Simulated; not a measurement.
# Mo3Ir: one candidate of a structure search, part 2 of 3

The task: take a trial cell of Mo3Ir to zero force and stress.

DFT PBE, scalar-relativistic, plane waves, PAW.

## Step 3: Coarse relaxation

File input.yaml:

```yaml
crystal:
  lattice:
    - [-2.1202118, 2.1202118, 3.63948579]
    - [2.1202118, -2.1202118, 3.63948579]
    - [2.1202118, 2.1202118, -3.63948579]
  atoms:
    - { symbol: Mo, position: [0.5549371, 0.0549371, 0.5] }
    - { symbol: Mo, position: [0.9450629, 0.4450629, 0.5] }
    - { symbol: Mo, position: [0.25, 0.75, 0.5] }
    - { symbol: Ir, position: [0.0, 0.0, 0.0] }
basis:
  ecutwfc: 420
kpoints:
  mp_grid: { grid: [6, 6, 6] }
hamiltonian:
  xc: pbe
scf:
  occupations: { method: gaussian, width: 0.1 }
  lower_state_search: "off"
output:
  forces: true
  stress: true
  eigenvalues: true
relax:
  adjacent_minimum: "off"
  f_tol: 0.04
  max_steps: 70
  cell: { stress_tol: 0.4 }
```

Command:

```sh
> dft run input.yaml --threads 4 --pin off --max-ram 8192MiB --backend cpu --events-out ev --progress --plain --runs-dir out
```

The log of the run:

```text
Warning: RAYON_NUM_THREADS=4 ignored (pool sized by the plan → 4); use --threads N
Engine: dft, x86_64-unknown-linux-gnu
Pseudopotentials: kind: paw
Pseudopotential: Mo, paw, valence charge 14, recommended cutoff 420 eV (normal), Mo.paw
Pseudopotential: Ir, paw, valence charge 17, recommended cutoff 420 eV (normal), Ir.paw
Functional definition: PBE
  parameter kappa = 0.804
  parameter beta = 0.06672455060314922
  exchange = pbe_x(kappa = kappa, mu = beta*pi^2/3)
  correlation = pbe_c(beta = beta)
Crystal: 4 atoms, lattice volume = 65.442 Å³
Basis set: ecut = 420 eV, 1269 PW (Γ), exchange–correlation on 64×64×64 points (8 copies of the dense FFT grid, shifted against one another)
Bands: 36, of which v1, the nominal top of the filled ones, is band 30 counted from 1 (29 counted from 0)
Symmetry: 8 space group operations
Space group: I-4m2 (ITA 119), of the structure as read, at distance tolerance 4.0e-5 Å
k-points: 30 of 216 (time reversal used)
Non-local potential: Mo, projectors of the file, l = 0: 3, l = 1: 2, l = 2: 2, l = 3: 1
Non-local potential: Ir, projectors of the file, l = 0: 3, l = 1: 2, l = 2: 2, l = 3: 1
PAW form: soft (Blöchl's): semilocal exchange-correlation on the pseudo side does not see the compensation charge
PAW one-centre angular grid: Mo, 590 points (default); XC on 64 Gauss nodes
PAW one-centre angular grid: Ir, 590 points (default); XC on 64 Gauss nodes
Initial density: superposition of atomic densities (neutral atoms: chi_scale 0, normalization atom), corrected by the library's trained network
Initial wavefunctions: pseudopotential atomic-orbital guess
Functional: x = pbe(κ = 0.804, μ = 0.2195149727645171), c = pbe(β = 0.06672455060314922)
SCF iter   1: F=—  HF=-26792.893659 eV  |F-HF|=—  |Δ(HF+E_count)|=         —  Δρ=1.84e-2  dr2=3.08e-1  ethr=1.77e-3  ⟨swp⟩=5.3  Hψ=3946  notcnv=0
preconditioner: auto → Kerker (q_TF=auto, 2.682 Å⁻¹)  [metal: Δε(μ)=0.005 eV  Ē_g=5.684 eV  σ=0.100 eV  W_gap=0.03  n_scr=14 (ndim 8)  ℏωp=23.9 eV  f_vac=0.000  D(μ)=5.75/eV (n_scr^D=60)]
SCF iter   2: F=—  HF=-26792.869031 eV  |F-HF|=—  |Δ(HF+E_count)|=   2.46e-2  Δρ=9.48e-3  dr2=7.20e-2  ethr=5.22e-4  ⟨swp⟩=1.0  Hψ=1320  notcnv=0
SCF iter   3: F=—  HF=-26792.860602 eV  |F-HF|=—  |Δ(HF+E_count)|=   8.43e-3  Δρ=1.49e-3  dr2=1.28e-3  ethr=1.22e-4  ⟨swp⟩=2.3  Hψ=1321  notcnv=0
SCF iter   4: F=—  HF=-26792.860481 eV  |F-HF|=—  |Δ(HF+E_count)|=   1.20e-4  Δρ=3.02e-4  dr2=7.24e-5  ethr=2.18e-6  ⟨swp⟩=2.1  Hψ=1389  notcnv=0
SCF iter   5: F=—  HF=-26792.860465 eV  |F-HF|=—  |Δ(HF+E_count)|=   1.58e-5  Δρ=8.79e-5  dr2=6.11e-6  ethr=1.23e-7  ⟨swp⟩=2.1  Hψ=1416  notcnv=0  defer=10
SCF iter   6: F=—  HF=-26792.860465 eV  |F-HF|=—  |Δ(HF+E_count)|=   2.27e-7  Δρ=2.55e-5  dr2=4.73e-7  ethr=1.04e-8  ⟨swp⟩=2.1  Hψ=1275  notcnv=0  defer=10
SCF iter   7: F=-26792.860465 eV  HF=-26792.860465 eV  |F-HF|=1.52e-9  |Δ(HF+E_count)|=   8.92e-8  Δρ=5.40e-6  dr2=1.88e-8  ethr=1.69e-10  ⟨swp⟩=8.2  Hψ=3935  notcnv=0
SCF 1 converged in 7 iterations: F = -26792.860465 eV  dr2 = 1.88e-8
relax step   1: F+E_penalty+E_count = -26792.86046532 eV  Δ(F+E_penalty+E_count) = +0.000e0 eV  max|allowed force component| = 6.991e0 eV/Å  Δτ_max = 0.0000 Å  P = +75.386 GPa  Ω = 65.442 Å³  (7 SCF iters, dr2 threshold 1.00e-7 eV, accepted)
Crystal: 4 atoms, lattice volume = 73.274 Å³
Basis set: ecut = 420 eV, 1437 PW (Γ), exchange–correlation on 64×64×64 points (8 copies of the dense FFT grid, shifted against one another)
Initial density: handed on by an earlier stage of this run
Initial wavefunctions: those handed on with the density
iter 1 solved again at ethr=7.25e-4 eV; its pass at ethr=3.10e-3 eV (dr2=4.28e-1 eV) is discarded
SCF iter   1: F=—  HF=-26796.483338 eV  |F-HF|=—  |Δ(HF+E_count)|=         —  Δρ=2.00e-2  dr2=4.29e-1  ethr=7.25e-4  ⟨swp⟩=1.0  Hψ=5763  notcnv=0
preconditioner: auto → Kerker (q_TF=auto, 2.632 Å⁻¹)  [metal: Δε(μ)=0.011 eV  Ē_g=4.811 eV  σ=0.100 eV  W_gap=0.06  n_scr=22 (ndim 8)  ℏωp=22.5 eV  f_vac=0.000  D(μ)=6.26/eV (n_scr^D=60)]
SCF iter   2: F=—  HF=-26796.455536 eV  |F-HF|=—  |Δ(HF+E_count)|=   2.78e-2  Δρ=1.05e-2  dr2=1.15e-1  ethr=7.25e-4  ⟨swp⟩=1.0  Hψ=1080  notcnv=0
SCF iter   3: F=—  HF=-26796.442660 eV  |F-HF|=—  |Δ(HF+E_count)|=   1.29e-2  Δρ=1.51e-3  dr2=2.56e-3  ethr=1.95e-4  ⟨swp⟩=2.1  Hψ=1269  notcnv=0
SCF iter   4: F=—  HF=-26796.442276 eV  |F-HF|=—  |Δ(HF+E_count)|=   3.84e-4  Δρ=3.71e-4  dr2=1.45e-4  ethr=4.34e-6  ⟨swp⟩=2.0  Hψ=1334  notcnv=0
SCF iter   5: F=—  HF=-26796.442256 eV  |F-HF|=—  |Δ(HF+E_count)|=   1.99e-5  Δρ=1.15e-4  dr2=1.19e-5  ethr=2.45e-7  ⟨swp⟩=2.0  Hψ=1386  notcnv=0
SCF iter   6: F=—  HF=-26796.442256 eV  |F-HF|=—  |Δ(HF+E_count)|=   1.92e-7  Δρ=2.81e-5  dr2=7.53e-7  ethr=2.02e-8  ⟨swp⟩=2.4  Hψ=1764  notcnv=0
SCF iter   7: F=-26796.442256 eV  HF=-26796.442256 eV  |F-HF|=1.00e-8  |Δ(HF+E_count)|=   5.98e-8  Δρ=6.67e-6  dr2=2.85e-8  ethr=6.78e-10  ⟨swp⟩=5.1  Hψ=3903  notcnv=0
SCF 2 converged in 7 iterations: F = -26796.442256 eV  dr2 = 2.85e-8
relax step   2: F+E_penalty+E_count = -26796.44225584 eV  Δ(F+E_penalty+E_count) = -3.582e0 eV  max|allowed force component| = 3.073e0 eV/Å  Δτ_max = 0.1034 Å  P = +26.222 GPa  Ω = 73.274 Å³  energy of the carried Pulay correction = -2.678e-3 eV  (7 SCF iters, dr2 threshold 4.00e-7 eV, accepted)
Crystal: 4 atoms, lattice volume = 76.218 Å³
Basis set: ecut = 420 eV, 1493 PW (Γ), exchange–correlation on 64×64×64 points (8 copies of the dense FFT grid, shifted against one another)
iter 1 solved again at ethr=1.83e-3 eV; its pass at ethr=3.10e-3 eV (dr2=1.08e0 eV) is discarded
SCF iter   1: F=—  HF=-26797.643115 eV  |F-HF|=—  |Δ(HF+E_count)|=         —  Δρ=2.68e-2  dr2=1.10e0  ethr=1.83e-3  ⟨swp⟩=1.0  Hψ=5652  notcnv=0
preconditioner: auto → Kerker (q_TF=auto, 2.614 Å⁻¹)  [metal: Δε(μ)=0.077 eV  Ē_g=4.425 eV  σ=0.100 eV  W_gap=0.38  n_scr=22 (ndim 8)  ℏωp=22.1 eV  f_vac=0.000  D(μ)=4.85/eV (n_scr^D=58)]
SCF iter   2: F=—  HF=-26797.571685 eV  |F-HF|=—  |Δ(HF+E_count)|=   7.14e-2  Δρ=1.43e-2  dr2=2.98e-1  ethr=1.83e-3  ⟨swp⟩=1.0  Hψ=1080  notcnv=0
SCF iter   3: F=—  HF=-26797.540291 eV  |F-HF|=—  |Δ(HF+E_count)|=   3.14e-2  Δρ=1.84e-3  dr2=3.79e-3  ethr=5.06e-4  ⟨swp⟩=2.0  Hψ=1263  notcnv=0
SCF iter   4: F=—  HF=-26797.539866 eV  |F-HF|=—  |Δ(HF+E_count)|=   4.25e-4  Δρ=5.01e-4  dr2=3.39e-4  ethr=6.43e-6  ⟨swp⟩=2.0  Hψ=1442  notcnv=0
SCF iter   5: F=—  HF=-26797.539804 eV  |F-HF|=—  |Δ(HF+E_count)|=   6.14e-5  Δρ=1.58e-4  dr2=3.94e-5  ethr=5.75e-7  ⟨swp⟩=2.6  Hψ=1570  notcnv=0
SCF iter   6: F=—  HF=-26797.539801 eV  |F-HF|=—  |Δ(HF+E_count)|=   3.81e-6  Δρ=5.11e-5  dr2=2.74e-6  ethr=6.68e-8  ⟨swp⟩=2.2  Hψ=1318  notcnv=0
SCF iter   7: F=-26797.539801 eV  HF=-26797.539801 eV  |F-HF|=1.95e-8  |Δ(HF+E_count)|=   4.37e-7  Δρ=1.35e-5  dr2=2.00e-7  ethr=6.78e-10  ⟨swp⟩=5.6  Hψ=4063  notcnv=0
the search or the solves at the SCF's close seem to have found levels that the self-consistency loop had missed (the run counts 1). By its estimate they hold under 1e-12 electrons; where the run keeps them, the occupations were computed again with them
SCF 3 converged in 7 iterations: F = -26797.539801 eV  dr2 = 2.00e-7
relax step   3: F+E_penalty+E_count = -26797.53980099 eV  Δ(F+E_penalty+E_count) = -1.098e0 eV  max|allowed force component| = 1.057e0 eV/Å  Δτ_max = 0.1381 Å  P = +10.600 GPa  Ω = 76.218 Å³  energy of the carried Pulay correction = -3.609e-3 eV  (7 SCF iters, dr2 threshold 4.00e-7 eV, accepted)
Crystal: 4 atoms, lattice volume = 79.929 Å³
Basis set: ecut = 420 eV, 1581 PW (Γ), exchange–correlation on 64×64×64 points (8 copies of the dense FFT grid, shifted against one another)
iter 1 solved again at ethr=5.61e-4 eV; its pass at ethr=3.10e-3 eV (dr2=3.31e-1 eV) is discarded
SCF iter   1: F=—  HF=-26797.758231 eV  |F-HF|=—  |Δ(HF+E_count)|=         —  Δρ=1.40e-2  dr2=3.30e-1  ethr=5.61e-4  ⟨swp⟩=1.0  Hψ=5117  notcnv=0
preconditioner: auto → Kerker (q_TF=auto, 2.594 Å⁻¹)  [metal: Δε(μ)=0.017 eV  Ē_g=4.103 eV  σ=0.100 eV  W_gap=0.10  n_scr=22 (ndim 8)  ℏωp=21.6 eV  f_vac=0.000  D(μ)=7.16/eV (n_scr^D=88)]
SCF iter   2: F=—  HF=-26797.738601 eV  |F-HF|=—  |Δ(HF+E_count)|=   1.96e-2  Δρ=7.56e-3  dr2=9.17e-2  ethr=5.59e-4  ⟨swp⟩=1.0  Hψ=1080  notcnv=0
SCF iter   3: F=—  HF=-26797.730351 eV  |F-HF|=—  |Δ(HF+E_count)|=   8.25e-3  Δρ=9.86e-4  dr2=9.16e-4  ethr=1.56e-4  ⟨swp⟩=1.5  Hψ=1109  notcnv=0
SCF iter   4: F=—  HF=-26797.730374 eV  |F-HF|=—  |Δ(HF+E_count)|=   2.23e-5  Δρ=2.06e-4  dr2=4.18e-5  ethr=1.55e-6  ⟨swp⟩=2.1  Hψ=1498  notcnv=0
SCF iter   5: F=—  HF=-26797.730379 eV  |F-HF|=—  |Δ(HF+E_count)|=   5.01e-6  Δρ=6.52e-5  dr2=5.99e-6  ethr=7.08e-8  ⟨swp⟩=2.5  Hψ=1732  notcnv=0
SCF iter   6: F=—  HF=-26797.730378 eV  |F-HF|=—  |Δ(HF+E_count)|=   6.24e-7  Δρ=2.03e-5  dr2=5.48e-7  ethr=1.02e-8  ⟨swp⟩=2.1  Hψ=1325  notcnv=0
SCF iter   7: F=-26797.730378 eV  HF=-26797.730378 eV  |F-HF|=6.91e-9  |Δ(HF+E_count)|=   1.60e-8  Δρ=6.34e-6  dr2=3.97e-8  ethr=6.78e-10  ⟨swp⟩=5.0  Hψ=3692  notcnv=0
SCF 4 converged in 7 iterations: F = -26797.730378 eV  dr2 = 3.97e-8
relax step   4: F+E_penalty+E_count = -26797.73037808 eV  Δ(F+E_penalty+E_count) = -1.906e-1 eV  max|allowed force component| = 1.047e-1 eV/Å  Δτ_max = 0.0814 Å  P = +0.229 GPa  Ω = 79.929 Å³  energy of the carried Pulay correction = -4.729e-3 eV  (7 SCF iters, dr2 threshold 4.00e-7 eV, accepted)
Crystal: 4 atoms, lattice volume = 80.217 Å³
Basis set: ecut = 420 eV, 1597 PW (Γ), exchange–correlation on 64×64×64 points (8 copies of the dense FFT grid, shifted against one another)
iter 1 solved again at ethr=1.25e-5 eV; its pass at ethr=3.10e-3 eV (dr2=7.38e-3 eV) is discarded
SCF iter   1: F=—  HF=-26797.730786 eV  |F-HF|=—  |Δ(HF+E_count)|=         —  Δρ=2.05e-3  dr2=7.52e-3  ethr=1.25e-5  ⟨swp⟩=2.0  Hψ=4700  notcnv=0
preconditioner: auto → Kerker (q_TF=auto, 2.592 Å⁻¹)  [metal: Δε(μ)=0.017 eV  Ē_g=4.081 eV  σ=0.100 eV  W_gap=0.10  n_scr=22 (ndim 8)  ℏωp=21.5 eV  f_vac=0.000  D(μ)=7.22/eV (n_scr^D=88)]
SCF iter   2: F=—  HF=-26797.730293 eV  |F-HF|=—  |Δ(HF+E_count)|=   4.93e-4  Δρ=9.77e-4  dr2=1.67e-3  ethr=1.25e-5  ⟨swp⟩=1.0  Hψ=1080  notcnv=0
SCF iter   3: F=—  HF=-26797.730099 eV  |F-HF|=—  |Δ(HF+E_count)|=   1.95e-4  Δρ=1.91e-4  dr2=6.55e-5  ethr=2.82e-6  ⟨swp⟩=1.1  Hψ=1083  notcnv=0
SCF iter   4: F=—  HF=-26797.730090 eV  |F-HF|=—  |Δ(HF+E_count)|=   8.29e-6  Δρ=4.92e-5  dr2=4.19e-6  ethr=1.11e-7  ⟨swp⟩=1.7  Hψ=1165  notcnv=0
SCF iter   5: F=—  HF=-26797.730089 eV  |F-HF|=—  |Δ(HF+E_count)|=   1.03e-6  Δρ=2.22e-5  dr2=5.65e-7  ethr=7.10e-9  ⟨swp⟩=2.0  Hψ=1417  notcnv=0
SCF iter   6: F=-26797.730089 eV  HF=-26797.730089 eV  |F-HF|=1.13e-8  |Δ(HF+E_count)|=   5.45e-8  Δρ=6.91e-6  dr2=4.87e-8  ethr=6.78e-10  ⟨swp⟩=4.6  Hψ=3619  notcnv=0
SCF 5 converged in 6 iterations: F = -26797.730089 eV  dr2 = 4.87e-8
relax step   5: F+E_penalty+E_count = -26797.73008936 eV  Δ(F+E_penalty+E_count) = +2.887e-4 eV  max|allowed force component| = 1.307e-1 eV/Å  Δτ_max = 0.0085 Å  P = -0.448 GPa  Ω = 80.217 Å³  energy of the carried Pulay correction = -4.814e-3 eV  (6 SCF iters, dr2 threshold 4.00e-7 eV, rejected (line search))
Crystal: 4 atoms, lattice volume = 80.032 Å³
iter 1 solved again at ethr=4.46e-6 eV; its pass at ethr=3.10e-3 eV (dr2=2.63e-3 eV) is discarded
SCF iter   1: F=—  HF=-26797.731577 eV  |F-HF|=—  |Δ(HF+E_count)|=         —  Δρ=1.22e-3  dr2=2.74e-3  ethr=4.46e-6  ⟨swp⟩=2.0  Hψ=4623  notcnv=0
preconditioner: auto → Kerker (q_TF=auto, 2.593 Å⁻¹)  [metal: Δε(μ)=0.021 eV  Ē_g=4.096 eV  σ=0.100 eV  W_gap=0.12  n_scr=22 (ndim 8)  ℏωp=21.6 eV  f_vac=0.000  D(μ)=7.19/eV (n_scr^D=88)]
SCF iter   2: F=—  HF=-26797.731404 eV  |F-HF|=—  |Δ(HF+E_count)|=   1.73e-4  Δρ=5.88e-4  dr2=6.17e-4  ethr=4.46e-6  ⟨swp⟩=1.0  Hψ=1080  notcnv=0
SCF iter   3: F=—  HF=-26797.731337 eV  |F-HF|=—  |Δ(HF+E_count)|=   6.75e-5  Δρ=1.11e-4  dr2=2.21e-5  ethr=1.05e-6  ⟨swp⟩=1.1  Hψ=1083  notcnv=0
SCF iter   4: F=—  HF=-26797.731339 eV  |F-HF|=—  |Δ(HF+E_count)|=   2.03e-6  Δρ=2.84e-5  dr2=1.39e-6  ethr=3.74e-8  ⟨swp⟩=1.5  Hψ=1131  notcnv=0
SCF iter   5: F=—  HF=-26797.731338 eV  |F-HF|=—  |Δ(HF+E_count)|=   5.04e-7  Δρ=1.32e-5  dr2=2.02e-7  ethr=2.36e-9  ⟨swp⟩=2.0  Hψ=1429  notcnv=0
SCF iter   6: F=—  HF=-26797.731338 eV  |F-HF|=—  |Δ(HF+E_count)|=   2.06e-8  Δρ=4.00e-6  dr2=1.68e-8  ethr=3.43e-10  ⟨swp⟩=2.2  Hψ=1708  notcnv=0
SCF iter   7: F=-26797.731338 eV  HF=-26797.731338 eV  |F-HF|=1.20e-10  |Δ(HF+E_count)|=  8.15e-10  Δρ=1.17e-6  dr2=9.08e-10  ethr=4.34e-12  ⟨swp⟩=4.2  Hψ=3534  notcnv=0
SCF 6 converged in 7 iterations: F = -26797.731338 eV  dr2 = 9.08e-10
relax step   6: F+E_penalty+E_count = -26797.73133812 eV  Δ(F+E_penalty+E_count) = -9.600e-4 eV  max|allowed force component| = 1.573e-3 eV/Å  Δτ_max = 0.0033 Å  P = -0.029 GPa  Ω = 80.032 Å³  energy of the carried Pulay correction = -4.759e-3 eV  (7 SCF iters, accepted)
Basis set: ecut = 420 eV, 1581 PW (Γ), exchange–correlation on 72×72×72 points (8 copies of the dense FFT grid, shifted against one another)
Initial wavefunctions: pseudopotential atomic-orbital guess (no wavefunctions were taken with the density)
iter 1 solved again at ethr=1.71e-7 eV; its pass at ethr=3.10e-3 eV (dr2=1.01e-4 eV) is discarded
SCF iter   1: F=—  HF=-26797.737383 eV  |F-HF|=—  |Δ(HF+E_count)|=         —  Δρ=6.78e-4  dr2=1.72e-5  ethr=1.71e-7  ⟨swp⟩=3.1  Hψ=6655  notcnv=0
preconditioner: auto → Kerker (q_TF=auto, 2.593 Å⁻¹)  [metal: Δε(μ)=0.022 eV  Ē_g=4.096 eV  σ=0.100 eV  W_gap=0.12  n_scr=22 (ndim 8)  ℏωp=21.6 eV  f_vac=0.000  D(μ)=7.21/eV (n_scr^D=88)]
SCF iter   2: F=—  HF=-26797.738062 eV  |F-HF|=—  |Δ(HF+E_count)|=   6.79e-4  Δρ=3.48e-4  dr2=4.40e-6  ethr=2.91e-8  ⟨swp⟩=1.1  Hψ=1083  notcnv=0
SCF iter   3: F=—  HF=-26797.738301 eV  |F-HF|=—  |Δ(HF+E_count)|=   2.39e-4  Δρ=1.22e-5  dr2=2.00e-8  ethr=7.45e-9  ⟨swp⟩=2.7  Hψ=1520  notcnv=0
iter 4 did not close the SCF: its close was put off for the readings that it lacked (scf_convergence_deferred on its scf_iter line)
SCF iter   4: F=-26797.738301 eV  HF=-26797.738301 eV  |F-HF|=2.94e-9  |Δ(HF+E_count)|=   9.21e-8  Δρ=1.81e-6  dr2=8.50e-10  ethr=3.39e-11  ⟨swp⟩=2.1  Hψ=1596  notcnv=0
iter 5 did not close the SCF: its close was put off for the readings that it lacked (scf_convergence_deferred on its scf_iter line)
SCF iter   5: F=-26797.738301 eV  HF=-26797.738301 eV  |F-HF|=0.00e0  |Δ(HF+E_count)|=   3.13e-9  Δρ=2.30e-7  dr2=3.82e-11  ethr=1.44e-12  ⟨swp⟩=2.7  Hψ=1891  notcnv=0
SCF iter   6: F=-26797.738301 eV  HF=-26797.738301 eV  |F-HF|=3.64e-12  |Δ(HF+E_count)|=  7.28e-12  Δρ=6.03e-8  dr2=5.35e-12  ethr=1.00e-12  ⟨swp⟩=1.4  Hψ=2340  notcnv=0
SCF 7 converged in 6 iterations: F = -26797.738301 eV  dr2 = 5.35e-12
relax step   7: F+E_penalty+E_count = -26797.73830124 eV  Δ(F+E_penalty+E_count) = -6.963e-3 eV  max|allowed force component| = 1.092e-3 eV/Å  Δτ_max = 0.0000 Å  P = +0.124 GPa  Ω = 80.032 Å³  stress off target by 1.92e-1 GPa  SCF on the basis re-selected at this cell (its energy is not comparable with the rows above)  (6 SCF iters)
basis re-selected at this cell: Δ(F+E_penalty+E_count) = -6.963e-3 eV, ΔP = +0.152 GPa vs the last step (what re-selecting the basis moved, of the pressure what is left beyond the Pulay correction that the steps carried, after the strain that the cell walked since its last selection, with what the two solves' SCF thresholds leave and, on support functions, any second-order correction that the steps lacked; it is no measure of the basis error at this ecutwfc). The dense FFT grid was sized anew with the basis: this SCF ran on 36×36×36 points, the steps before it on 32×32×32, so part of this shift can come from that change (see relax.cell in the input reference). This SCF's stress stands 1.92e-1 GPa from its target on what of the cell is left free (relax.cell.stress_tol is 4.00e-1 GPa) and its largest allowed force component is 1.09e-3 eV/Å (relax.f_tol is 4.00e-2 eV/Å): within both
SCF converged after 6 iterations
Free energy (F): -26797.738301 eV
Harris-Foulkes:  -26797.738301 eV  (|F-HF|=3.64e-12)
Internal energy: -26797.702238 eV  (E = F + TS)
E sigma→0 (E₀):  -26797.720270 eV
Entropy (-TS):   -0.036063 eV (-9.016 meV/atom)
Fermi energy:    16.026627 eV
--- Per-component energies (eV) ---
  E_band       = -615.198916
  E_kinetic    = 1942.519844
  E_local      = -5203.093953  (includes V_loc(G=0)·N_el)
  E_nonlocal   = 508.837116
  E_hartree    = 1891.594470
  E_xc         = -812.700289
  E_vxc        = -979.338087  (∫ρ·V_xc dr)
  E_paw        = -18829.814215  (= ΣΔE_a)
  E_vpaw       = -667.312893  (= ΣTr[D̂ρ^β])
  E_aug_tail   = 0.000192  (compensation charges beyond the density's cutoff)
  E_ewald      = -6295.045403
  E_smearing   = -0.036063  (= −TS)
  E_closure    = 0.000000  (closes the sum)
  Σ components = -26797.738301   (vs F -26797.738301, Δ=0.00e0)
--- Forces (eV/Å), atoms counted from 1 ---
  atom   1  Mo    -0.00000000     0.00000000     0.00109156
  atom   2  Mo    -0.00000000     0.00000000    -0.00109156
  atom   3  Mo     0.00000000     0.00000000    -0.00000000
  atom   4  Ir    -0.00000000     0.00000000    -0.00000000
  max |Σ_I F_I| component: 8.35e-17 eV/Å
--- Stress (GPa, compression-positive) ---
        0.089488       0.000000      -0.000000
        0.000000       0.089488       0.000000
        0.000000       0.000000       0.192166
  P = ⅓ Tr σ = 0.1237 GPa (1.237 kbar)
--- Band table (eV; the first three rows and the last of 30) ---
  k-point 0: bands = ["-76.3527", "-45.2659", "-45.1392", "-44.8588", "-33.4667", "-33.4667", "-33.0195", "-20.1537", "-19.4300", "-19.2583", "-19.2583", "-19.2384", "-19.2384", "-19.0204", "-19.0204", "-18.0858", "9.0292", "10.6677", "11.1629", "12.1521", "12.1521", "12.3161", "13.0916", "13.9211", "13.9211", "14.3322", "14.6310", "14.9595", "14.9595", "16.1613", "16.1742", "16.9046", "17.0691", "17.9750", "18.3112", "18.3112"]
  k-point 1: bands = ["-76.3527", "-45.2646", "-45.1415", "-44.8608", "-33.4583", "-33.4581", "-33.0215", "-20.1491", "-19.4288", "-19.2909", "-19.2654", "-19.2393", "-19.2292", "-19.0326", "-19.0171", "-18.0855", "9.5062", "10.8707", "11.0029", "11.5052", "12.1525", "12.6037", "13.4535", "13.5093", "13.6981", "13.7915", "14.7888", "15.3516", "15.4888", "16.3323", "16.7404", "17.0426", "17.1206", "17.5657", "17.6700", "18.5007"]
  k-point 2: bands = ["-76.3527", "-45.2620", "-45.1460", "-44.8649", "-33.4414", "-33.4407", "-33.0259", "-20.1384", "-19.4251", "-19.3796", "-19.2821", "-19.2408", "-19.1909", "-19.0544", "-19.0100", "-18.0851", "10.6343", "10.8666", "10.9844", "11.4841", "11.9263", "12.3163", "13.1340", "13.4975", "13.5517", "13.8732", "15.1322", "15.8808", "16.0463", "16.2074", "16.3706", "16.7018", "16.9454", "17.2344", "18.5874", "18.8354"]
  k-point 29: bands = ["-76.3527", "-45.2477", "-45.1540", "-44.8628", "-33.4669", "-33.4669", "-33.0190", "-20.1415", "-19.4269", "-19.3569", "-19.3569", "-19.1632", "-19.1632", "-18.9939", "-18.9939", "-18.1045", "10.5637", "10.9371", "11.2283", "11.9412", "12.3088", "12.3932", "12.3932", "13.1210", "13.7701", "13.7701", "14.5241", "14.5731", "15.9503", "15.9503", "17.0142", "17.4168", "17.5235", "17.5235", "17.5496", "18.3628"]
--- Relaxed structure (6 steps of the walk, 5 accepted, 1 SCFs on fresh bases) ---
  F+E_penalty+E_count = -26797.73830124 eV   max|allowed force component| = 1.092e-3 eV/Å   (the final SCF, on the basis selected at the relaxed cell)
  cell:  # Å, volume = 80.0323 Å³
    - [-2.2985016373987186, 2.2985016373987186, 3.787177379244152]
    - [2.2985016373987186, -2.2985016373987186, 3.787177379244152]
    - [2.2985016373987186, 2.2985016373987186, -3.787177379244152]
  atoms:
    - { symbol: Mo, position: [0.5988623161016081, 0.09886231610160809, 0.5] }
    - { symbol: Mo, position: [0.9011376838983918, 0.40113768389839183, 0.5] }
    - { symbol: Mo, position: [0.24999999999999997, 0.75, 0.5] }
    - { symbol: Ir, position: [4.617447255790851e-19, 4.617447255790866e-19, 8.060359883660328e-34] }
```

Wall time 8.5 s (4 threads of Intel Xeon Platinum 8488C (Sapphire Rapids), shared host); peak memory 0.49 GiB.

Step by step:

```
step  E - E(step 1) (eV/cell)  largest force component (eV/Å)  pressure (GPa)  volume (Å³)
   1                   0.0000                          6.9909           75.39        65.44
   2                  -3.5818                          3.0729           26.22        73.27
   3                  -4.6793                          1.0575           10.60        76.22
   4                  -4.8699                          0.1047            0.23        79.93
   5                  -4.8696                          0.1307           -0.45        80.22
   6                  -4.8709                          0.0016           -0.03        80.03
   7                  -4.8778                          0.0011            0.12        80.03
```

Step 1 is the start. Step 7 repeats the geometry before it on a plane-wave basis chosen anew for that cell, so its energy need not be comparable with the rows above. Step 5 was tried and not accepted.

Lengths and angles in the start's conventional setting:

|  | before | after | change |
| --- | --- | --- | --- |
| a (Å) | 4.240 | 4.597 | +8.4 % |
| b (Å) | 4.240 | 4.597 | +8.4 % |
| c (Å) | 7.279 | 7.574 | +4.1 % |
| volume (Å³/atom) | 16.36 | 20.01 | +22.3 % |
| shortest distance (Å) | 2.158 | 2.290 | +6.1 % |
| space group (0.01 Å) | I-4m2 | I-4m2 | same |

Forces and stress were held to the start's 8 operations: a distortion of lower symmetry was not tested.

(Continued in part 3 of 3.)
